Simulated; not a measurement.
# HfVS3: one candidate structure, part 2 of 3

Where does HfVS3 go from the start given, cubic perovskite type (Pm-3m, No. 221)?

DFT PBE, scalar-relativistic, plane waves, PAW. The steps go on from the part before.

## 5. Rattled and relaxed without symmetry (candidate A)

Atoms are moved at random (σ = 0.05 Å a coordinate) and the cell is strained at random by about 1.5 %.

Contents of input.yaml:

```yaml
crystal:
  lattice:
    - [4.401843326, -0.1287464733, 0.0347378844]
    - [-0.1287464733, 4.4679898926, 0.045005546]
    - [0.0347378844, 0.045005546, 4.5228973156]
  atoms:
    - { symbol: Hf, position: [-0.0028995568, 1.0087267106, 0.0214247951], spin: 0.55 }
    - { symbol: V, position: [0.5034765095, 0.5090674878, 0.5015202216], spin: 1.22 }
    - { symbol: S, position: [0.0044391309, 0.4891724006, 0.4989306805] }
    - { symbol: S, position: [0.4938761322, -0.000258636, 0.499778895] }
    - { symbol: S, position: [0.5011077843, 0.4932920371, -0.0216545922] }
basis:
  ecutwfc: 420
kpoints:
  mp_grid: { grid: [6, 6, 6] }
hamiltonian:
  xc: pbe
scf:
  occupations: { method: gaussian, width: 0.1 }
output:
  forces: true
  stress: true
  eigenvalues: true
  populations: true
magnetization:
  spin_polarized: true
relax:
  adjacent_minimum: "off"
  f_tol: 0.015
  max_steps: 120
  cell: { stress_tol: 0.15 }
```

Command:

```console
dft run input.yaml --threads 1 --pin off --max-ram 2560MiB --backend cpu --events-out ev --progress --plain --runs-dir out
```

What it wrote:

```text
Warning: RAYON_NUM_THREADS=1 ignored (pool sized by the plan → 1); use --threads N
Engine: dft, x86_64-unknown-linux-gnu
Pseudopotentials: kind: paw
Pseudopotential: Hf, paw, valence charge 26, recommended cutoff 420 eV (normal), Hf.paw
Pseudopotential: V, paw, valence charge 13, recommended cutoff 420 eV (normal), V.paw
Pseudopotential: S, paw, valence charge 6, recommended cutoff 420 eV (normal), S.paw
Functional definition: PBE
  parameter kappa = 0.804
  parameter beta = 0.06672455060314922
  exchange = pbe_x(kappa = kappa, mu = beta*pi^2/3)
  correlation = pbe_c(beta = beta)
Crystal: 5 atoms, lattice volume = 88.864 Å³
Basis set: ecut = 420 eV, 1751 PW (Γ), exchange–correlation on 60×60×64 points (8 copies of the dense FFT grid, shifted against one another)
Bands: 36, of which v1, the nominal top of the filled ones, is band 29 counted from 1 (28 counted from 0)
Symmetry: 1 space group operations
Space group: P1 (ITA 1), of the structure as read, at distance tolerance 4.5e-5 Å
Magnetic group: BNS 1.1 (UNI 1), of the structure as read, at distance tolerance 4.5e-5 Å
k-points: 112 of 216 (time reversal used)
Non-local potential: Hf, projectors of the file, l = 0: 3, l = 1: 2, l = 2: 2, l = 3: 3
Non-local potential: V, projectors of the file, l = 0: 3, l = 1: 2, l = 2: 3, l = 3: 1
Non-local potential: S, projectors of the file, l = 0: 2, l = 1: 2, l = 2: 2
PAW form: soft (Blöchl's): semilocal exchange-correlation on the pseudo side does not see the compensation charge
PAW one-centre angular grid: Hf, 590 points (default); XC on 64 Gauss nodes
PAW one-centre angular grid: V, 590 points (default); XC on 64 Gauss nodes
PAW one-centre angular grid: S, 110 points (default); XC on 64 Gauss nodes
Initial density: superposition of atomic densities (chi_scale 0.1, normalization cell, long waves kept (reshape's long-wave potential 0.00 eV rms))
Starting moments: Σ|m| = 1.77 μB on 2 of 5 sites
Initial wavefunctions: pseudopotential atomic-orbital guess
Functional: x = pbe(κ = 0.804, μ = 0.2195149727645171), c = pbe(β = 0.06672455060314922)
SCF iter   1: F=—  HF=-21341.215038 eV  |F-HF|=—  |Δ(HF+E_count)|=         —  Δρ=3.02e-2 (↑3.02e-2 ↓2.33e-2)  dr2=2.75e0  dr2_m=7.60e-2  M=1.421 μB ∫|m|=1.586 μB  β_m=0.30  ethr=3.10e-3  ⟨swp⟩=5.5  Hψ=28001  notcnv=0
Mixer restart at iter 1: flushing history
preconditioner: auto → Kerker (q_TF=auto, 2.534 Å⁻¹)  [metal: Δε(μ)=0.006 eV  Ē_g=10.975 eV  σ=0.100 eV  W_gap=0.03  n_scr=26 (ndim 8)  ℏωp=25.2 eV  f_vac=0.000  D(μ)=6.44/eV (n_scr^D=80)]
spin=Collinear: Kerker preconditioning applied to the charge; magnetization (m = ρ↑ − ρ↓) channel mixes plain (no charge-response kernel on spin).
SCF iter   2: F=—  HF=-21340.482881 eV  |F-HF|=—  |Δ(HF+E_count)|=   7.32e-1  Δρ=1.59e-2 (↑1.58e-2 ↓1.59e-2)  dr2=8.12e-1  dr2_m=2.41e-2  M=1.477 μB ∫|m|=1.622 μB  β_m=0.42  ethr=3.10e-3  ⟨swp⟩=2.3  Hψ=12631  notcnv=0  defer=340
SCF iter   3: F=—  HF=-21340.707135 eV  |F-HF|=—  |Δ(HF+E_count)|=   2.24e-1  Δρ=1.03e-2 (↑9.35e-3 ↓1.03e-2)  dr2=5.49e-1  dr2_m=4.86e-3  M=1.479 μB ∫|m|=1.615 μB  β_m=0.71  ethr=1.43e-3  ⟨swp⟩=2.6  Hψ=13450  notcnv=0  defer=340
SCF iter   4: F=—  HF=-21341.136178 eV  |F-HF|=—  |Δ(HF+E_count)|=   4.29e-1  Δρ=6.40e-3 (↑6.40e-3 ↓5.73e-3)  dr2=3.86e-1  dr2_m=1.28e-3  M=1.428 μB ∫|m|=1.557 μB  β_m=0.69  ethr=9.63e-4  ⟨swp⟩=2.5  Hψ=16280  notcnv=0  defer=341
SCF iter   5: F=—  HF=-21341.094466 eV  |F-HF|=—  |Δ(HF+E_count)|=   4.17e-2  Δρ=2.91e-3 (↑2.91e-3 ↓2.57e-3)  dr2=8.00e-2  dr2_m=2.56e-4  M=1.399 μB ∫|m|=1.526 μB  β_m=0.73  ethr=6.77e-4  ⟨swp⟩=2.2  Hψ=15481  notcnv=0  defer=341
SCF iter   6: F=—  HF=-21341.066644 eV  |F-HF|=—  |Δ(HF+E_count)|=         —  Δρ=4.10e-3 (↑4.10e-3 ↓9.88e-4)  dr2=2.62e-2  dr2_m=2.35e-3  M=1.353 μB ∫|m|=1.475 μB  β_m=0.73  ethr=1.40e-4  ⟨swp⟩=2.2  Hψ=13451  notcnv=0  defer=334
Mixer restart at iter 6: flushing history
SCF iter   7: F=—  HF=-21341.082646 eV  |F-HF|=—  |Δ(HF+E_count)|=   1.60e-2  Δρ=1.14e-3 (↑1.14e-3 ↓8.53e-4)  dr2=5.07e-3  dr2_m=9.91e-5  M=1.368 μB ∫|m|=1.491 μB  β_m=0.74  ethr=4.60e-5  ⟨swp⟩=2.1  Hψ=15968  notcnv=0  defer=323
SCF iter   8: F=—  HF=-21341.081661 eV  |F-HF|=—  |Δ(HF+E_count)|=   9.86e-4  Δρ=1.01e-3 (↑1.01e-3 ↓3.14e-4)  dr2=1.70e-3  dr2_m=2.81e-4  M=1.355 μB ∫|m|=1.479 μB  β_m=0.82  ethr=8.90e-6  ⟨swp⟩=2.0  Hψ=15400  notcnv=0  defer=318
SCF iter   9: F=—  HF=-21341.081037 eV  |F-HF|=—  |Δ(HF+E_count)|=   6.24e-4  Δρ=5.68e-4 (↑5.68e-4 ↓3.51e-4)  dr2=1.02e-3  dr2_m=1.20e-5  M=1.354 μB ∫|m|=1.478 μB  β_m=0.79  ethr=2.98e-6  ⟨swp⟩=2.0  Hψ=12767  notcnv=0  defer=320
SCF iter  10: F=—  HF=-21341.081382 eV  |F-HF|=—  |Δ(HF+E_count)|=   3.45e-4  Δρ=3.82e-4 (↑3.82e-4 ↓2.24e-4)  dr2=5.52e-4  dr2_m=5.99e-6  M=1.352 μB ∫|m|=1.476 μB  β_m=0.82  ethr=1.78e-6  ⟨swp⟩=2.0  Hψ=12295  notcnv=0  defer=320
SCF iter  11: F=—  HF=-21341.081485 eV  |F-HF|=—  |Δ(HF+E_count)|=   1.03e-4  Δρ=1.52e-4 (↑1.52e-4 ↓1.00e-4)  dr2=9.06e-6  dr2_m=1.18e-5  M=1.349 μB ∫|m|=1.473 μB  β_m=0.91  ethr=9.68e-7  ⟨swp⟩=2.2  Hψ=11252  notcnv=0  defer=319
SCF iter  12: F=—  HF=-21341.081440 eV  |F-HF|=—  |Δ(HF+E_count)|=   4.52e-5  Δρ=7.47e-5 (↑7.47e-5 ↓2.69e-5)  dr2=3.23e-6  dr2_m=1.83e-6  M=1.347 μB ∫|m|=1.471 μB  β_m=0.95  ethr=1.59e-8  ⟨swp⟩=2.0  Hψ=14285  notcnv=0  defer=318
SCF iter  13: F=—  HF=-21341.081440 eV  |F-HF|=—  |Δ(HF+E_count)|=   2.29e-7  Δρ=1.96e-5 (↑1.96e-5 ↓1.05e-5)  dr2=1.19e-7  dr2_m=1.70e-7  M=1.346 μB ∫|m|=1.470 μB  β_m=0.98  ethr=5.66e-9  ⟨swp⟩=2.0  Hψ=14058  notcnv=0  defer=318
SCF iter  14: F=—  HF=-21341.081440 eV  |F-HF|=—  |Δ(HF+E_count)|=   3.90e-8  Δρ=8.43e-6 (↑8.43e-6 ↓2.76e-6)  dr2=5.64e-8  dr2_m=2.25e-8  M=1.346 μB ∫|m|=1.470 μB  β_m=0.99  ethr=2.08e-10  ⟨swp⟩=2.0  Hψ=14439  notcnv=0  defer=318
SCF iter  15: F=—  HF=-21341.081440 eV  |F-HF|=—  |Δ(HF+E_count)|=   2.66e-9  Δρ=1.48e-6 (↑1.48e-6 ↓8.36e-7)  dr2=6.80e-9  dr2_m=5.87e-10  M=1.346 μB ∫|m|=1.470 μB  β_m=0.99  ethr=9.90e-11  ⟨swp⟩=2.2  Hψ=14321  notcnv=0  defer=319
SCF iter  16: F=-21341.081440 eV  HF=-21341.081440 eV  |F-HF|=1.58e-9  |Δ(HF+E_count)|=  3.97e-10  Δρ=6.12e-7 (↑6.12e-7 ↓3.76e-7)  dr2=1.76e-9  dr2_m=1.99e-11  M=1.346 μB ∫|m|=1.470 μB  ethr=1.19e-11  ⟨swp⟩=5.8  Hψ=24452  notcnv=0
SCF 1 converged in 16 iterations: F = -21341.081440 eV  dr2 = 1.76e-9
relax step   1: F+E_penalty+E_count = -21341.08143991 eV  Δ(F+E_penalty+E_count) = +0.000e0 eV  max|allowed force component| = 1.849e0 eV/Å  Δτ_max = 0.0000 Å  P = +4.494 GPa  Ω = 88.864 Å³  (16 SCF iters, dr2 threshold 1.00e-7 eV, accepted)
[... from here on, the SCF cycles and remarks between the steps are left out ...]
relax step   2: F+E_penalty+E_count = -21341.67758791 eV  Δ(F+E_penalty+E_count) = -5.961e-1 eV  max|allowed force component| = 1.525e0 eV/Å  Δτ_max = 0.1915 Å  P = +2.563 GPa  Ω = 91.646 Å³  energy of the carried Pulay correction = -4.902e-4 eV  (12 SCF iters, dr2 threshold 5.00e-7 eV, accepted)
relax step   3: F+E_penalty+E_count = -21342.31012047 eV  Δ(F+E_penalty+E_count) = -6.325e-1 eV  max|allowed force component| = 1.433e0 eV/Å  Δτ_max = 0.1949 Å  P = +2.923 GPa  Ω = 93.322 Å³  energy of the carried Pulay correction = -7.785e-4 eV  (10 SCF iters, dr2 threshold 5.00e-7 eV, accepted)
relax step   4: F+E_penalty+E_count = -21342.79122065 eV  Δ(F+E_penalty+E_count) = -4.811e-1 eV  max|allowed force component| = 6.341e-1 eV/Å  Δτ_max = 0.1951 Å  P = +5.209 GPa  Ω = 95.506 Å³  energy of the carried Pulay correction = -1.146e-3 eV  (12 SCF iters, dr2 threshold 5.00e-7 eV, accepted)
relax step   5: F+E_penalty+E_count = -21343.23437246 eV  Δ(F+E_penalty+E_count) = -4.432e-1 eV  max|allowed force component| = 7.579e-1 eV/Å  Δτ_max = 0.1964 Å  P = -1.495 GPa  Ω = 106.976 Å³  energy of the carried Pulay correction = -2.943e-3 eV  (12 SCF iters, dr2 threshold 5.00e-7 eV, accepted)
relax step   6: F+E_penalty+E_count = -21343.51657780 eV  Δ(F+E_penalty+E_count) = -2.822e-1 eV  max|allowed force component| = 6.535e-1 eV/Å  Δτ_max = 0.1956 Å  P = +0.132 GPa  Ω = 108.375 Å³  energy of the carried Pulay correction = -3.148e-3 eV  (12 SCF iters, dr2 threshold 5.00e-7 eV, accepted)
relax step   7: F+E_penalty+E_count = -21343.63454818 eV  Δ(F+E_penalty+E_count) = -1.180e-1 eV  max|allowed force component| = 7.904e-1 eV/Å  Δτ_max = 0.1787 Å  P = +0.203 GPa  Ω = 109.625 Å³  energy of the carried Pulay correction = -3.329e-3 eV  (14 SCF iters, dr2 threshold 5.00e-7 eV, accepted)
relax step   8: F+E_penalty+E_count = -21343.87646377 eV  Δ(F+E_penalty+E_count) = -2.419e-1 eV  max|allowed force component| = 5.157e-1 eV/Å  Δτ_max = 0.2000 Å  P = +0.498 GPa  Ω = 107.173 Å³  energy of the carried Pulay correction = -2.972e-3 eV  (13 SCF iters, dr2 threshold 5.00e-7 eV, accepted)
relax step   9: F+E_penalty+E_count = -21344.13530789 eV  Δ(F+E_penalty+E_count) = -2.588e-1 eV  max|allowed force component| = 5.385e-1 eV/Å  Δτ_max = 0.1956 Å  P = -1.098 GPa  Ω = 107.644 Å³  energy of the carried Pulay correction = -3.042e-3 eV  (13 SCF iters, dr2 threshold 5.00e-7 eV, accepted)
relax step  10: F+E_penalty+E_count = -21344.46480796 eV  Δ(F+E_penalty+E_count) = -3.295e-1 eV  max|allowed force component| = 5.675e-1 eV/Å  Δτ_max = 0.1950 Å  P = -2.476 GPa  Ω = 105.957 Å³  energy of the carried Pulay correction = -2.792e-3 eV  (12 SCF iters, dr2 threshold 5.00e-7 eV, accepted)
relax step  11: F+E_penalty+E_count = -21344.86795914 eV  Δ(F+E_penalty+E_count) = -4.032e-1 eV  max|allowed force component| = 5.429e-1 eV/Å  Δτ_max = 0.1908 Å  P = -2.814 GPa  Ω = 102.865 Å³  energy of the carried Pulay correction = -2.324e-3 eV  (10 SCF iters, dr2 threshold 5.00e-7 eV, accepted)
relax step  12: F+E_penalty+E_count = -21345.25267092 eV  Δ(F+E_penalty+E_count) = -3.847e-1 eV  max|allowed force component| = 5.378e-1 eV/Å  Δτ_max = 0.1845 Å  P = +0.327 GPa  Ω = 97.024 Å³  energy of the carried Pulay correction = -1.397e-3 eV  (12 SCF iters, dr2 threshold 5.00e-7 eV, accepted)
relax step  13: F+E_penalty+E_count = -21345.33981091 eV  Δ(F+E_penalty+E_count) = -8.714e-2 eV  max|allowed force component| = 4.272e-2 eV/Å  Δτ_max = 0.0608 Å  P = -0.398 GPa  Ω = 96.984 Å³  energy of the carried Pulay correction = -1.390e-3 eV  (10 SCF iters, dr2 threshold 5.00e-7 eV, accepted)
relax step  14: F+E_penalty+E_count = -21345.34193687 eV  Δ(F+E_penalty+E_count) = -2.126e-3 eV  max|allowed force component| = 4.914e-2 eV/Å  Δτ_max = 0.0125 Å  P = +0.191 GPa  Ω = 96.423 Å³  energy of the carried Pulay correction = -1.298e-3 eV  (10 SCF iters, dr2 threshold 5.00e-7 eV, accepted)
relax step  15: F+E_penalty+E_count = -21345.34298387 eV  Δ(F+E_penalty+E_count) = -1.047e-3 eV  max|allowed force component| = 6.959e-3 eV/Å  Δτ_max = 0.0083 Å  P = -0.011 GPa  Ω = 96.547 Å³  energy of the carried Pulay correction = -1.318e-3 eV  (7 SCF iters, dr2 threshold 4.70e-7 eV, accepted)
relax step  16: F+E_penalty+E_count = -21345.37306058 eV  Δ(F+E_penalty+E_count) = -3.008e-2 eV  max|allowed force component| = 9.249e-3 eV/Å  Δτ_max = 0.0000 Å  P = +0.447 GPa  Ω = 96.547 Å³  stress off target by 1.23e0 GPa  SCF on the basis re-selected at this cell (its energy is not comparable with the rows above)  (12 SCF iters)
relax step  17: F+E_penalty+E_count = -21345.37534249 eV  Δ(F+E_penalty+E_count) = -2.282e-3 eV  max|allowed force component| = 4.216e-3 eV/Å  Δτ_max = 0.0051 Å  P = +0.030 GPa  Ω = 96.875 Å³  energy of the carried Pulay correction = -6.301e-5 eV  (10 SCF iters, dr2 threshold 5.00e-7 eV, accepted)
relax step  18: F+E_penalty+E_count = -21345.37540465 eV  Δ(F+E_penalty+E_count) = -6.215e-5 eV  max|allowed force component| = 4.294e-3 eV/Å  Δτ_max = 0.0000 Å  P = +0.029 GPa  Ω = 96.875 Å³  stress off target by 7.54e-2 GPa  SCF on the basis re-selected at this cell (its energy is not comparable with the rows above)  (8 SCF iters)
basis re-selected at this cell: Δ(F+E_penalty+E_count) = -6.215e-5 eV, ΔP = -0.000 GPa vs the last step (what re-selecting the basis moved, of the pressure what is left beyond the Pulay correction that the steps carried, after the strain that the cell walked since its last selection, with what the two solves' SCF thresholds leave and, on support functions, any second-order correction that the steps lacked; it is no measure of the basis error at this ecutwfc). This SCF's stress stands 7.54e-2 GPa from its target on what of the cell is left free (relax.cell.stress_tol is 1.50e-1 GPa) and its largest allowed force component is 4.29e-3 eV/Å (relax.f_tol is 1.50e-2 eV/Å): within both
SCF converged after 8 iterations
Magnetization: 2.8956 μB (29.9478 up, 27.0522 down)
Absolute magnetization: 3.1347 μB (∫|ρ↑−ρ↓|, with the PAW one-centre terms)
Spin contamination: 0.0439 ħ² per cell (⟨S²⟩ above its minimum at these occupations)
Per-site moments (μB) at R_I (Å): [(0.15969928572795913, 1.0480729518398446), (1.9864050869817507, 1.0212867183357255), (-0.01830062163582941, 1.0212867183357255), (-0.018324780203634802, 1.0213498690161336), (-0.018319235237255226, 1.0213098678352464)]
Free energy (F): -21345.375405 eV
Harris-Foulkes:  -21345.375405 eV  (|F-HF|=2.91e-11)
Internal energy: -21345.370186 eV  (E = F + TS)
E sigma→0 (E₀):  -21345.372795 eV
Entropy (-TS):   -0.005219 eV (-1.044 meV/atom)
Fermi energy:    11.119977 eV
--- Per-component energies (eV) ---
  E_band       = -372.525184
  E_kinetic    = 1079.722413
  E_local      = -8744.139856  (includes V_loc(G=0)·N_el)
  E_nonlocal   = -1201.858645
  E_hartree    = 3988.729185
  E_xc         = -721.820337
  E_vxc        = -693.975684  (∫ρ·V_xc dr)
  E_paw        = -9842.265178  (= ΣΔE_a)
  E_vpaw       = 1210.267798  (= ΣTr[D̂ρ^β])
  E_aug_tail   = 0.000268  (compensation charges beyond the density's cutoff)
  E_ewald      = -5903.738035
  E_smearing   = -0.005219  (= −TS)
  E_closure    = 0.000000  (closes the sum)
  Σ components = -21345.375405   (vs F -21345.375405, Δ=0.00e0)
--- Forces (eV/Å), atoms counted from 1 ---
  atom   1  Hf    -0.00292952     0.00290898     0.00301461
  atom   2  V     -0.00315617     0.00347105     0.00253267
  atom   3  S      0.00304816     0.00080366    -0.00337382
  atom   4  S      0.00412791    -0.00288957     0.00101095
  atom   5  S     -0.00109098    -0.00429356    -0.00318387
  max |Σ_I F_I| component: 6.11e-7 eV/Å
--- Stress (GPa, compression-positive) ---
        0.031590      -0.021354      -0.025342
       -0.021354       0.026945       0.021822
       -0.025342       0.021822       0.029944
  P = ⅓ Tr σ = 0.0295 GPa (0.295 kbar)
--- Band table (eV; the first three rows and the last of 224) ---
  k-point 0 ↑: bands = ["-54.0610", "-51.9443", "-27.9419", "-27.9252", "-27.9252", "-20.6706", "-20.6706", "-20.5771", "-3.6037", "-1.9807", "-1.9807", "-1.8890", "-1.8749", "-1.8525", "-1.8498", "-1.8498", "-1.4183", "-1.4181", "5.6711", "5.6713", "6.3585", "6.5996", "6.6000", "7.4150", "8.4129", "8.4133", "9.6436", "9.7169", "11.2070", "11.2071", "12.2010", "12.2013", "12.6412", "14.2933", "14.2937", "14.4513"]
[... 3 lines left out ...]
--- Relaxed structure (16 steps of the walk, 16 accepted, 2 SCFs on fresh bases) ---
  F+E_penalty+E_count = -21345.37540465 eV   max|allowed force component| = 4.294e-3 eV/Å   (the final SCF, on the basis selected at the relaxed cell)
  cell:  # Å, volume = 96.8749 Å³
    - [4.628562117794873, -0.40796862277740453, -0.41337659966813595]
    - [-0.42168140581734104, 4.627046323914624, 0.4196112224944436]
    - [-0.4169373151604323, 0.40946312299997467, 4.6282427990434245]
  atoms:
    - { symbol: Hf, position: [-0.12174064780747762, 1.1217492960761704, 0.12172990509530328] }
    - { symbol: V, position: [0.5279873091898747, 0.47200663464874176, 0.472032940381142] }
    - { symbol: S, position: [0.022906937941270383, 0.3204580668301083, 0.6086793287714533] }
    - { symbol: S, position: [0.3912825276389591, -0.022928032780264482, 0.3204663114985984] }
    - { symbol: S, position: [0.6795638731373735, 0.608714035325244, -0.02290848574649687] }
--- Löwdin populations: 5 sites ---
  site symbol       q [e]    m [muB]
     0     Hf     25.3420     0.4110
     1      V     12.2962     2.4996
     2      S      6.3524    -0.0441
     3      S      6.3524    -0.0441
     4      S      6.3525    -0.0441
  spilling = 0.005342 (of n_electrons = 57.000000)
```

It took 8.2 min on 1 thread of AMD EPYC 9R45 (Zen 5), shared host; peak memory 0.86 GiB.

Step by step:

| step | energy from step 1 (eV/cell) | largest force component (eV/Å) | pressure (GPa) | volume (Å³) |
| --- | --- | --- | --- | --- |
| 1 | 0.0000 | 1.8493 | 4.49 | 88.86 |
| 2 | -0.5961 | 1.5253 | 2.56 | 91.65 |
| 3 | -1.2287 | 1.4327 | 2.92 | 93.32 |
| 4 | -1.7098 | 0.6341 | 5.21 | 95.51 |
| 5 | -2.1529 | 0.7579 | -1.50 | 106.98 |
| 6 | -2.4351 | 0.6535 | 0.13 | 108.37 |
| 7 | -2.5531 | 0.7904 | 0.20 | 109.63 |
| 8 | -2.7950 | 0.5157 | 0.50 | 107.17 |
| 9 | -3.0539 | 0.5385 | -1.10 | 107.64 |
| 10 | -3.3834 | 0.5675 | -2.48 | 105.96 |
| 11 | -3.7865 | 0.5429 | -2.81 | 102.87 |
| 12 | -4.1712 | 0.5378 | 0.33 | 97.02 |
| 13 | -4.2584 | 0.0427 | -0.40 | 96.98 |
| 14 | -4.2605 | 0.0491 | 0.19 | 96.42 |
| 15 | -4.2615 | 0.0070 | -0.01 | 96.55 |
| 16 | -4.2916 | 0.0092 | 0.45 | 96.55 |
| 17 | -4.2939 | 0.0042 | 0.03 | 96.87 |
| 18 | -4.2940 | 0.0043 | 0.03 | 96.87 |

Step 1 is the start. Steps 16, 18 each repeat the geometry before them on a plane-wave basis chosen anew, so the energy can jump there without any move.

|  | before | after | change |
| --- | --- | --- | --- |
| a (Å) | 4.404 | 4.665 | +5.9 % |
| b (Å) | 4.470 | 4.665 | +4.4 % |
| c (Å) | 4.523 | 4.665 | +3.1 % |
| α (°) | 88.87 | 79.38 | -10.7 % |
| β (°) | 89.12 | 100.62 | +12.9 % |
| γ (°) | 93.32 | 100.63 | +7.8 % |
| volume (Å³/atom) | 17.77 | 19.37 | +9.0 % |
| shortest distance (Å) | 2.156 | 2.476 | +14.8 % |
| space group (0.01 Å) | P1 | R3 | changed |

By site:

```tsv
atom	moment in the atom's sphere (μB)	Löwdin electrons
Hf1	0.16	25.34
V2	1.99	12.30
S3	-0.02	6.35
S4	-0.02	6.35
S5	-0.02	6.35
```

The Löwdin counts miss 0.30 of the 57 electrons, which the atomic orbitals do not span, so they are no charges.

Against the unmoved cell on the same mesh the energy changed by -841.3 meV/atom and the volume by +4.2 %; the space group found is R3 at a tolerance of 0.1 Å. It fell into a lower structure: the start was a saddle or a shallow minimum. That structure is relaxed properly next.

## 6. Quick check of gap, pressure and forces (the lower structure)

Contents of input.yaml:

```yaml
crystal:
  lattice:
    - [2.979075174, 1.7199698536, 3.1509689457]
    - [-2.979075174, 1.7199698536, 3.1509689457]
    - [0.0, -3.4399397073, 3.1509689457]
  atoms:
    - { symbol: Hf, position: [0.8782700949, 0.8782700949, 0.8782700949], spin: 0.18 }
    - { symbol: V, position: [0.5279926226, 0.5279926226, 0.5279926226], spin: 2.19 }
    - { symbol: S, position: [0.0229176807, 0.6795613242, 0.3913206712] }
    - { symbol: S, position: [0.3913206712, 0.0229176807, 0.6795613242] }
    - { symbol: S, position: [0.6795613242, 0.3913206712, 0.0229176807] }
basis:
  ecutwfc: 420
kpoints:
  mp_grid: { grid: [6, 6, 6] }
hamiltonian:
  xc: pbe
scf:
  occupations: { method: gaussian, width: 0.1 }
  lower_state_search: "off"
output:
  forces: true
  stress: true
  eigenvalues: true
  populations: true
magnetization:
  spin_polarized: true
```

Command:

```console
dft run input.yaml --threads 1 --pin off --max-ram 2560MiB --backend cpu --events-out ev --progress --plain --runs-dir out
```

What it wrote, shortened:

```text
Warning: RAYON_NUM_THREADS=1 ignored (pool sized by the plan → 1); use --threads N
[...]
[... 5 set-up lines as earlier in the session ...]
[...]
Crystal: 5 atoms, lattice volume = 96.872 Å³
[...]
        0.011818      -0.000001      -0.000000
        0.000001       0.011818      -0.000000
       -0.000000      -0.000000       0.077838
  P = ⅓ Tr σ = 0.0338 GPa (0.338 kbar)
--- Band table (eV; the first three rows and the last of 80) ---
[...]
--- Löwdin populations: 5 sites ---
  site symbol       q [e]    m [muB]
     0     Hf     25.3421     0.4110
     1      V     12.2962     2.4996
     2      S      6.3524    -0.0441
     3      S      6.3524    -0.0441
     4      S      6.3524    -0.0441
  spilling = 0.005342 (of n_electrons = 57.000000)
```

It took 13 s on 1 thread of AMD EPYC 9R45 (Zen 5), shared host; peak memory 0.53 GiB.

Site by site:

```tsv
atom	moment in the atom's sphere (μB)	Löwdin electrons
Hf1	0.16	25.34
V2	1.99	12.30
S3	-0.02	6.35
S4	-0.02	6.35
S5	-0.02	6.35
```

The Löwdin counts miss 0.30 of the 57 electrons, which the atomic orbitals do not span, so they are no charges.

From the probe: pressure 0.0 GPa, largest force 0.01 eV/Å, gap on this mesh none (metal). By this gap the next run takes a mesh of 12×12×12.

(Continued in part 3 of 3.)
